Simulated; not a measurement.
# SnTe: a single-point run

The task is a single-point run on SnTe. The structure is shown as the input types it. The cell is built on a prototype (CsCl type) and needn't be the phase found in nature.

Method: density functional or hybrid calculation with the settings of its input, plane waves.

3 further runs of the same task are left out: 1 for a known fault of the program, 2 that didn't finish.

## Step 1: The system as given

Symmetry: Pm-3m, No. 221, cubic system. The conventional cell has a = 3.892 Å, b = 3.892 Å, c = 3.892 Å, α = 90.00°, β = 90.00°, γ = 90.00°. Sn (site symmetry m-3m) is surrounded by 8 Te at 3.37 Å. Te (site symmetry m-3m) is surrounded by 8 Sn at 3.37 Å.

Structure file:

```xyz
2
Lattice="3.8918 0.0000 0.0000 0.0000 3.8918 0.0000 0.0000 0.0000 3.8918" Properties=species:S:1:pos:R:3 pbc="T T T"
Sn    0.0000    0.0000    0.0000
Te    1.9459    1.9459    1.9459
```

## Step 2: The calculation

Contents of input.yaml:

```yaml
crystal:
  lattice:
    - [3.8918236295, 0.0, 0.0]
    - [0.0, 3.8918236295, 0.0]
    - [0.0, 0.0, 3.8918236295]
  atoms:
    - { symbol: Sn, position: [0.0, 0.0, 0.0] }
    - { symbol: Te, position: [0.5, 0.5, 0.5] }
kpoints:
  mp_grid: { grid: [4, 4, 4] }
hamiltonian:
  xc: { exchange: pbe, correlation: pbe, exx: { coeff: 1.5, omega: 0.3 } }
scf:
  occupations: { method: fermi_dirac, width: 0.02 }
  n_extra_bands: 4
output:
  forces: true
  stress: true
  eigenvalues: true
```

Command:

```console
> dft run input.yaml --threads 4 --pin off --max-ram 3686MiB --backend cpu --events-out ev --progress --plain --runs-dir out
```

The log of the run:

```text
Error: invalid value for `hamiltonian.xc.exx.coeff`: must be finite and in (0, 1]; got 1.5
```

Run time: 0.03 s. Hardware: 4 threads, shared host; peak memory 0.05 GiB.

## Step 3: Diagnosis

Nothing was computed: the input was turned down at the start. It says: «invalid value for `hamiltonian.xc.exx.coeff`: must be finite and in (0, 1]; got 1.5»

In the input, hamiltonian.xc.exx.coeff is 1.5. A value lies outside the range that the key allows.

The cure: set hamiltonian.xc.exx.coeff to 0.15.

## Step 4: The mended run

Changes to input.yaml since step 2:

```diff
@@ -11,3 +11,3 @@
 hamiltonian:
-  xc: { exchange: pbe, correlation: pbe, exx: { coeff: 1.5, omega: 0.3 } }
+  xc: { exchange: pbe, correlation: pbe, exx: { coeff: 0.15, omega: 0.3 } }
 scf:
```

Command:

```console
> dft run input.yaml --threads 4 --pin off --max-ram 3686MiB --backend cpu --events-out ev --progress --plain --runs-dir out
```

From the output:

```text
[...]
Basis set: ecut = 420 eV, 1189 PW (Γ), exchange–correlation on 54×54×54 points (8 copies of the dense FFT grid, shifted against one another)
[...]
k-points: 10 of 64
[...]
SCF iter   1: F=—  HF=-13004.093559 eV  |F-HF|=—  |Δ(HF+E_count)|=         —  Δρ=4.67e-3  dr2=3.62e-2  ethr=1.77e-3  ⟨swp⟩=8.7  Hψ=756  notcnv=0
preconditioner: auto → none  [insulator: Δε(μ)=0.122 eV  Ē_g=16.926 eV  σ=0.020 eV  W_gap=0.76  n_scr=18 (ndim 8)  ℏωp=21.6 eV  f_vac=0.000  D(μ)=3.89/eV (n_scr^D=32)]
[...]
SCF iter   2: F=—  HF=-13004.087255 eV  |F-HF|=—  |Δ(HF+E_count)|=   6.30e-3  Δρ=8.54e-4  dr2=4.40e-4  ethr=1.91e-6  ⟨swp⟩=4.2  Hψ=946  notcnv=0  defer=1
[...]
SCF iter   3: F=—  HF=-13009.104131 eV  |F-HF|=—  |Δ(HF+E_count)|=   2.67e-7  Δρ=1.10e-5  dr2=1.67e-7  ethr=3.51e-9  ⟨swp⟩=3.0  Hψ=363  notcnv=0
SCF iter   4: F=-13009.104131 eV  HF=-13009.104131 eV  |F-HF|=3.22e-10  |Δ(HF+E_count)|=   9.55e-9  Δρ=2.58e-6  dr2=2.82e-9  ethr=5.09e-10  ⟨swp⟩=2.8  Hψ=359  notcnv=0
[...]
Free energy (F): -13009.104131 eV
[...]
E sigma→0 (E₀):  -13009.099149 eV
[...]
Fermi energy:    9.953274 eV
[...]
  P = ⅓ Tr σ = -0.4530 GPa (-4.530 kbar)
[...]
```

It took 22 s on 4 threads of an x86-64 CPU, shared host; peak memory 0.94 GiB.

## Step 5: Outcome

```
                           quantity                      value
                          first try                    refused
                              cause         value out of range
                         second try   converged, 26 SCF cycles
energy (zero set by the potentials)             -13009.1041 eV
                           pressure                  -0.45 GPa
                    gap on the mesh  none (metal on this mesh)
                      largest force                 0.000 eV/Å
```

In words: With the input mended the run converges in 26 SCF cycles.
